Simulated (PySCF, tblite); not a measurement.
# C₃H₁₃GeNSi₃: geometry, infrared bands and NMR shifts

Aim: predict the infrared bands and NMR shifts of C₃H₁₃GeNSi₃ (`C=[C]1[GeH2][CH2][Si@@H]1N([SiH3])[SiH3]`).

Programs: tblite 0.8.0 and PySCF 2.14.0, with density-fitted response routines of our own. Each step states its level of theory. These are calculated values for one molecule in the gas phase, unless marked as measured. Atoms are numbered from 0 throughout.

## Step 1: Starting geometry

21 atoms, charge 0, multiplicity 1; geometry from: force field or distance geometry start.

Bonds of the start (Å): C0–C1 1.34, C1–Ge2 1.92, Ge2–C3 1.93, C3–Si4 1.84, Si4–N5 1.77, N5–Si6 1.76, N5–Si7 1.79, Si4–C1 1.87, C0–H8 1.10, C0–H9 1.07, Ge2–H10 1.54, Ge2–H11 1.53, C3–H12 1.10, C3–H13 1.12, Si4–H14 1.47, Si6–H15 1.48, Si6–H16 1.48, Si6–H17 1.48, Si7–H18 1.45, Si7–H19 1.47, Si7–H20 1.48.

## Step 2: Optimising the geometry with GFN2-xTB

What the job is given:

```
{"job": {"kind": "relax", "xc": "GFN2-xTB", "basis": "xTB"}, "charge": 0, "multiplicity": 1}
C      1.683700     2.111400    -0.790500
C      1.630200     0.818200    -0.445300
Ge     2.809500    -0.699200    -0.533900
C      1.241300    -1.669600     0.041700
Si     0.264900    -0.147300     0.399800
N     -1.200800     0.117800    -0.559600
Si    -2.259700    -1.280800    -0.710500
Si    -2.113500     1.399800     0.299000
H      0.804100     2.742200    -0.581500
H      2.552100     2.525200    -1.264800
H      3.265800    -1.072100    -1.959100
H      3.939100    -0.569400     0.492000
H      0.811500    -2.358400    -0.699900
H      1.484000    -2.229900     0.980600
H      0.183600     0.223800     1.818800
H     -1.945400    -2.393200     0.212000
H     -2.326900    -1.733700    -2.116400
H     -3.645400    -0.892600    -0.374500
H     -1.252200     2.509800     0.647200
H     -3.235700     1.809800    -0.549300
H     -2.699000     0.805200     1.517000
```

The run is started by

```
> OMP_NUM_THREADS=1 python probes_run.py task.json out
```

The driver reads the jobs from task.json and runs them one after another.

The log of the run:

```text
step      E/eV     max force
  0    -627.14642    2.615
  1    -627.32758    1.537
  2    -627.40241    1.032
  3    -627.47336    0.680
  4    -627.57156    0.543
  5    -627.61569    0.518
  6    -627.66370    0.553
  7    -627.68996    0.485
  8    -627.71154    0.398
  9    -627.73294    0.353
 10    -627.75806    0.360
 11    -627.78244    0.362
 12    -627.80415    0.296
 13    -627.82084    0.301
 14    -627.83500    0.271
 15    -627.85074    0.265
 16    -627.86557    0.257
 17    -627.87667    0.242
 18    -627.88580    0.249
 19    -627.89292    0.196
 20    -627.89825    0.207
 21    -627.90231    0.159
 22    -627.90515    0.154
 23    -627.90770    0.144
 24    -627.91049    0.183
 25    -627.91336    0.153
 26    -627.91587    0.129
 27    -627.91794    0.118
 28    -627.91992    0.109
 29    -627.92211    0.115
 30    -627.92429    0.138
 31    -627.92602    0.100
 32    -627.92734    0.096
 33    -627.92857    0.098
 34    -627.92997    0.123
 35    -627.93149    0.131
 36    -627.93284    0.097
 37    -627.93387    0.088
 38    -627.93470    0.076
 39    -627.93552    0.064
 40    -627.93646    0.098
 41    -627.93751    0.099
 42    -627.93842    0.085
 43    -627.93901    0.049
 44    -627.93940    0.045
 45    -627.93975    0.050
 46    -627.94018    0.069
 47    -627.94062    0.061
 48    -627.94094    0.034
 49    -627.94114    0.031
 50    -627.94130    0.038
 51    -627.94150    0.049
 52    -627.94170    0.038
 53    -627.94187    0.031
 54    -627.94200    0.029
 55    -627.94217    0.044
 56    -627.94241    0.052
 57    -627.94266    0.040
 58    -627.94285    0.034
 59    -627.94298    0.029
 60    -627.94314    0.039
 61    -627.94339    0.054
 62    -627.94368    0.051
 63    -627.94394    0.034
 64    -627.94412    0.025
 65    -627.94430    0.040
 66    -627.94454    0.045
 67    -627.94485    0.045
 68    -627.94515    0.048
 69    -627.94541    0.040
 70    -627.94574    0.054
 71    -627.94628    0.075
 72    -627.94703    0.084
 73    -627.94782    0.078
 74    -627.94847    0.067
 75    -627.94904    0.054
 76    -627.94979    0.097
 77    -627.95106    0.128
 78    -627.95192    0.130
 79    -627.95389    0.098
 80    -627.95501    0.094
 81    -627.95704    0.081
 82    -627.95819    0.110
 83    -627.95975    0.100
 84    -627.96100    0.056
 85    -627.96148    0.048
 86    -627.96236    0.073
 87    -627.96333    0.086
 88    -627.96426    0.064
 89    -627.96477    0.050
 90    -627.96512    0.050
 91    -627.96544    0.047
 92    -627.96594    0.051
 93    -627.96658    0.055
 94    -627.96723    0.045
 95    -627.96764    0.035
 96    -627.96785    0.036
 97    -627.96804    0.040
 98    -627.96826    0.035
 99    -627.96868    0.032
100    -627.96881    0.023
101    -627.96899    0.024
102    -627.96909    0.025
103    -627.96923    0.027
104    -627.96939    0.027
105    -627.96955    0.028
106    -627.96968    0.027
107    -627.96979    0.018
108    -627.96986    0.018
109    -627.96993    0.017
110    -627.96999    0.017
111    -627.97005    0.018
112    -627.97013    0.020
113    -627.97022    0.021
114    -627.97033    0.018
115    -627.97044    0.022
116    -627.97057    0.029
117    -627.97069    0.031
118    -627.97081    0.027
119    -627.97092    0.022
120    -627.97105    0.028
121    -627.97124    0.030
122    -627.97152    0.032
123    -627.97187    0.041
124    -627.97221    0.042
125    -627.97248    0.039
126    -627.97265    0.029
127    -627.97277    0.026
128    -627.97291    0.024
129    -627.97310    0.028
130    -627.97332    0.033
131    -627.97356    0.036
132    -627.97376    0.025
133    -627.97391    0.031
134    -627.97408    0.027
135    -627.97429    0.034
136    -627.97451    0.030
137    -627.97473    0.033
138    -627.97498    0.032
139    -627.97521    0.040
140    -627.97541    0.033
141    -627.97552    0.021
142    -627.97560    0.018
143    -627.97566    0.018
144    -627.97574    0.024
145    -627.97582    0.021
146    -627.97590    0.023
147    -627.97596    0.015
148    -627.97601    0.017
149    -627.97604    0.013
150    -627.97607    0.014
151    -627.97610    0.011
152    -627.97612    0.009
```

Along the way: (not every step is listed)

```
step  energy from step 0 (eV)  largest force (eV/Å)
   0                   0.0000                2.6150
   1                  -0.1812                1.5366
   2                  -0.2560                1.0319
   3                  -0.3269                0.6804
   4                  -0.4251                0.5425
   5                  -0.4693                0.5181
   6                  -0.5173                0.5534
   7                  -0.5435                0.4847
   8                  -0.5651                0.3980
  21                  -0.7559                0.1594
  34                  -0.7835                0.1227
  47                  -0.7942                0.0614
  60                  -0.7967                0.0392
  73                  -0.8014                0.0783
  86                  -0.8159                0.0728
  99                  -0.8223                0.0323
 112                  -0.8237                0.0204
 125                  -0.8261                0.0393
 138                  -0.8286                0.0324
 147                  -0.8295                0.0147
 148                  -0.8296                0.0171
 149                  -0.8296                0.0133
 150                  -0.8297                0.0137
 151                  -0.8297                0.0115
 152                  -0.8297                0.0093
```

Close pairs (by a distance rule), those that changed most:

```
   bond  before (Å)  after (Å)  change (Å)
 C3–Si4       1.844      1.915      +0.072
 Ge2–C3       1.932      1.984      +0.052
 N5–Si7       1.793      1.741      -0.051
 C1–Ge2       1.924      1.974      +0.050
 C3–H13       1.120      1.085      -0.035
Ge2–Si4       2.766      2.800      +0.034
 Si4–N5       1.772      1.741      -0.031
 C1–Si4       1.874      1.902      +0.029
```

The end geometry stands in the next job.

## Step 3: Vibrational analysis with GFN2-xTB

What the job is given:

```
{"job": {"kind": "ir", "xc": "GFN2-xTB", "basis": "xTB"}, "charge": 0, "multiplicity": 1}
C      1.456171     2.052492    -0.989094
C      1.509721     0.841549    -0.459538
Ge     2.669475    -0.734693    -0.716509
C      1.250073    -1.733658     0.244125
Si     0.319876    -0.115738     0.674937
N     -1.361045    -0.036142     0.230349
Si    -2.094093    -1.293610    -0.729934
Si    -2.194033     1.469400     0.497767
H      0.657066     2.742031    -0.746960
H      2.200949     2.417968    -1.683175
H      3.000228    -1.146696    -2.137537
H      3.997734    -0.676820     0.007396
H      0.688695    -2.413380    -0.388831
H      1.580797    -2.291737     1.114148
H      0.444810     0.222224     2.101406
H     -1.929203    -2.558879    -0.010567
H     -1.457173    -1.361874    -2.050107
H     -3.509510    -0.961365    -0.871977
H     -1.422471     2.218783     1.484907
H     -2.289374     2.225432    -0.753935
H     -3.527615     1.151654     1.005785
```

The log of the run:

```text
mode    cm-1     km/mol
  1      15.3      0.06
  2      25.8      0.14
  3      74.9      0.33
  4      87.1      1.38
  5     107.5      1.21
  6     142.8      0.32
  7     173.0      0.51
  8     198.5      3.47
  9     202.8      2.00
 10     241.2      0.56
 11     264.8      2.45
 12     317.6      0.64
 13     389.0     43.23
 14     476.0      1.17
 15     493.9     12.27
 16     516.7     22.31
 17     536.6     22.10
 18     557.1      2.36
 19     566.2      5.84
 20     584.4     81.37
 21     590.4     87.25
 22     598.4     28.04
 23     622.3    130.23
 24     635.3     87.77
 25     664.3     39.09
 26     690.3     85.14
 27     713.8    182.91
 28     746.5     86.08
 29     772.7     70.67
 30     778.9     49.33
 31     783.5    320.28
 32     787.6    217.99
 33     798.6    857.12
 34     822.2    483.09
 35     831.5     90.93
 36     921.8     19.92
 37     938.4     24.29
 38     974.1    544.08
 39     982.5    460.92
 40    1055.6     62.58
 41    1076.8     13.23
 42    1413.6      2.45
 43    1442.8      5.18
 44    1673.8     26.17
 45    1840.5    402.62
 46    1924.3    551.04
 47    2178.0    250.00
 48    2205.6    229.42
 49    2225.8    400.85
 50    2233.9    402.11
 51    2255.2     90.01
 52    2272.8    396.50
 53    2280.2    448.91
 54    3012.7     41.96
 55    3018.8     18.22
 56    3025.6     54.64
 57    3044.6     49.63
```

Which atoms move in the most intense modes:

```
cm⁻¹  km/mol                                   atoms
 799   857.1  H18 18 %, H15 17 %, H16 16 %, H19 15 %
 822   483.1  H18 12 %, H11 11 %, H20 11 %, H17 11 %
 974   544.1                       N5 74 %, Si7 10 %
 982   460.9                                 N5 73 %
1840   402.6                      H10 63 %, H11 36 %
1924   551.0                      H11 63 %, H10 35 %
2234   402.1                                H15 90 %
2280   448.9                      H18 83 %, H17 13 %
```

## Step 4: Shielding tensors: PBE0/pcSseg-1

Same as in step 3 but for these lines:

```diff
@@ -1,2 +1,2 @@
-{"job": {"kind": "ir", "xc": "GFN2-xTB", "basis": "xTB"}, "charge": 0, "multiplicity": 1}
+{"job": {"kind": "nmr", "xc": "PBE0", "basis": "pcSseg-1"}, "charge": 0, "multiplicity": 1}
 C      1.456171     2.052492    -0.989094
```

Level: GIAO PBE0/pcSseg-1 NMR shielding, non-relativistic, gas phase.

The log of the run:

```text
coarse grid: 79448 points
cycle   1  E = -3121.1538001602  dE = -2.401e-02  |g| = 1.032e+00  |ddm| = 4.387e+00
cycle   2  E = -3121.0405299073  dE =  1.133e-01  |g| = 1.206e+00  |ddm| = 1.482e+00
cycle   3  E = -3121.2685993136  dE = -2.281e-01  |g| = 1.888e-01  |ddm| = 1.091e+00
cycle   4  E = -3121.2761832206  dE = -7.584e-03  |g| = 7.467e-02  |ddm| = 2.386e-01
cycle   5  E = -3121.2772247002  dE = -1.041e-03  |g| = 1.393e-02  |ddm| = 6.770e-02
cycle   6  E = -3121.2772731601  dE = -4.846e-05  |g| = 4.498e-03  |ddm| = 1.742e-02
cycle   7  E = -3121.2772769687  dE = -3.809e-06  |g| = 1.971e-03  |ddm| = 4.877e-03
final grid: 163272 points
cycle   8  E = -3121.2773059834  dE =  1.965e-06  |g| = 3.451e-03  |ddm| = 5.504e-03
cycle   9  E = -3121.2772986640  dE =  7.319e-06  |g| = 6.345e-03  |ddm| = 8.473e-03
cycle  10  E = -3121.2773090270  dE = -1.036e-05  |g| = 2.894e-04  |ddm| = 5.445e-03
cycle  11  E = -3121.2773090488  dE = -2.172e-08  |g| = 5.023e-05  |ddm| = 3.257e-04
cycle  12  E = -3121.2773090492  dE = -4.275e-10  |g| = 8.590e-06  |ddm| = 5.388e-05
converged SCF energy = -3121.2773090492

GIAO shielding tensors (ppm)
atom      isotropic    diamagn.    paramagn.     s11        s22        s33       span
  0 C       35.943     252.906    -216.964    -80.026     32.474    155.380    235.406
  1 C       15.169     269.645    -254.476    -68.347    -11.466    125.320    193.667
  2 Ge    1494.215    2756.594   -1262.379   1406.379   1458.102   1618.165    211.786
  3 C      187.890     259.291     -71.401    171.568    190.784    201.318     29.750
  4 Si     357.948     882.596    -524.648    309.927    364.457    399.461     89.534
  5 N      264.266     334.251     -69.985    238.392    270.121    284.283     45.891
  6 Si     401.855     880.878    -479.023    371.061    373.539    460.965     89.905
  7 Si     399.870     880.596    -480.726    362.627    372.031    464.950    102.323
  8 H       24.746      32.670      -7.924     21.673     23.301     29.263      7.590
  9 H       25.047      29.452      -4.405     21.882     23.596     29.663      7.782
 10 H       26.796      29.436      -2.640     20.969     21.219     38.199     17.230
 11 H       26.896      29.409      -2.513     21.065     21.347     38.274     17.209
 12 H       30.643      33.407      -2.764     25.725     28.710     37.495     11.771
 13 H       30.913      31.538      -0.625     25.515     27.929     39.294     13.778
 14 H       26.073      31.301      -5.228     22.380     25.261     30.579      8.198
 15 H       26.799      30.181      -3.382     22.972     25.438     31.987      9.015
 16 H       26.834      30.908      -4.075     23.106     25.609     31.787      8.681
 17 H       27.005      29.520      -2.515     23.295     25.657     32.062      8.766
 18 H       26.934      30.254      -3.321     23.526     25.865     31.411      7.885
 19 H       26.903      30.317      -3.413     23.174     24.950     32.586      9.412
 20 H       26.895      29.259      -2.364     22.889     24.961     32.836      9.948
```

Wall time 85 s (1 thread of Intel Xeon Platinum 8259CL at 2.50GHz, shared host); peak memory 1.2 GiB.

Shifts follow as δ = σ(reference) − σ, with reference shieldings (ppm) from runs at the same level and on the same kind of geometry: 1H TMS 31.72, 13C TMS 186.9, 29Si TMS 349.2, 15N NH3 267.7, 73Ge GeMe4 1331. The references are single molecules in the gas phase, so shifts against H2O, NH3, PH3, H3PO4 or CFCl3 are not on the usual liquid scales and can be off by tens of ppm. Atoms listed in one row are averaged.

```
                       atoms                                                   environment  σ (ppm)  δ (ppm)
                          C1                               fully substituted alkene carbon     15.2    171.8
                          C0                                          terminal =CH2 carbon     35.9    151.0
                          C3                                   sp3 CH2 bonded to Ge and Si    187.9     -1.0
                          H8                            hydrogen on a terminal =CH2 carbon    24.75     6.97
                          H9                            hydrogen on a terminal =CH2 carbon    25.05     6.67
                         H14  hydrogen on a silicon bonded to 2 C, N, in a 4-membered ring    26.07     5.64
                         H10   hydrogen on a germanium bonded to 2 C, in a 4-membered ring    26.80     4.92
H15, H16, H17, H18, H19, H20                             hydrogen on a silicon bonded to N    26.90     4.82
                         H11   hydrogen on a germanium bonded to 2 C, in a 4-membered ring    26.90     4.82
                         H12                    hydrogen on an sp3 CH2 bonded to Ge and Si    30.64     1.07
                         H13                    hydrogen on an sp3 CH2 bonded to Ge and Si    30.91     0.80
                         Ge2            germanium bonded to 2 C, 2 H, in a 4-membered ring     1494     -163
                         Si4             silicon bonded to 2 C, N, H, in a 4-membered ring    357.9     -8.8
                    Si6, Si7                                      silicon bonded to N, 3 H    400.9    -51.7
                          N5                                       nitrogen bonded to 3 Si    264.3      3.5
```

The run also stored atomic charges by several schemes (e):

```
   atoms  Mulliken    IAO  Hirshfeld  ESP fit
      C0     -0.05  -0.26      -0.08    -0.35
      C1     -0.80  -0.51      -0.18    -0.27
     Ge2      0.47   0.61       0.33     0.44
      C3     -0.81  -0.80      -0.25    -0.63
     Si4      1.09   1.00       0.37     0.62
      N5     -1.08  -1.03      -0.35    -0.50
Si6, Si7      0.61   0.74       0.35     0.44
```

Mayer bond orders: C0–C1 1.99, C1–Ge2 0.88, Ge2–C3 0.96, C3–Si4 0.86, Si4–N5 0.91, N5–Si6 0.89, N5–Si7 0.89, Si4–C1 0.78.

Ring of atoms C1, Ge2, C3, Si4: NICS(0) 0.7, NICS(1) -1.5, NICS(1)zz 3.0 ppm (means of both faces).

## Step 5: What came out

| quantity | value |
| --- | --- |
| strongest single infrared mode (GFN2-xTB) | 799 cm⁻¹, 857 km/mol |
| zero-point energy (GFN2-xTB) | 84.1 kcal/mol |
| 13C shifts against TMS (PBE0/pcSseg-1) | 171.8, 151.0, -1.0 ppm |
| 1H shifts against TMS (PBE0/pcSseg-1, means over atoms taken as alike) | 6.97, 6.67, 5.64, 4.92, 4.82, 4.82, 1.07, 0.80 ppm |
| 73Ge shifts against GeMe4 (PBE0/pcSseg-1) | -163 ppm |
| 29Si shifts against TMS (PBE0/pcSseg-1, means over atoms taken as alike) | -8.8, -51.7 ppm |
| 15N shifts against NH3 (PBE0/pcSseg-1) | 3.5 ppm |

The optimisation took 152 steps and gained 0.830 eV; among the close pairs (by a distance rule), C3–Si4 changed most, from 1.844 to 1.915 Å. No mode is imaginary among the 57: a minimum at this level. The strongest single mode, at 799 cm⁻¹, has its largest shares on H18, H15, H16 and H19 (the list is cut at 4 atoms). GFN2-xTB is a fitted tight-binding method: band positions and strengths are rough. Its intensities can rank the bands wrongly. At PBE0/pcSseg-1: Shielding is most anisotropic at C0 (span 235 ppm, paramagnetic term -217 ppm). Spin-orbit coupling is left out, which matters for shieldings and couplings at and beside the heavy atoms.
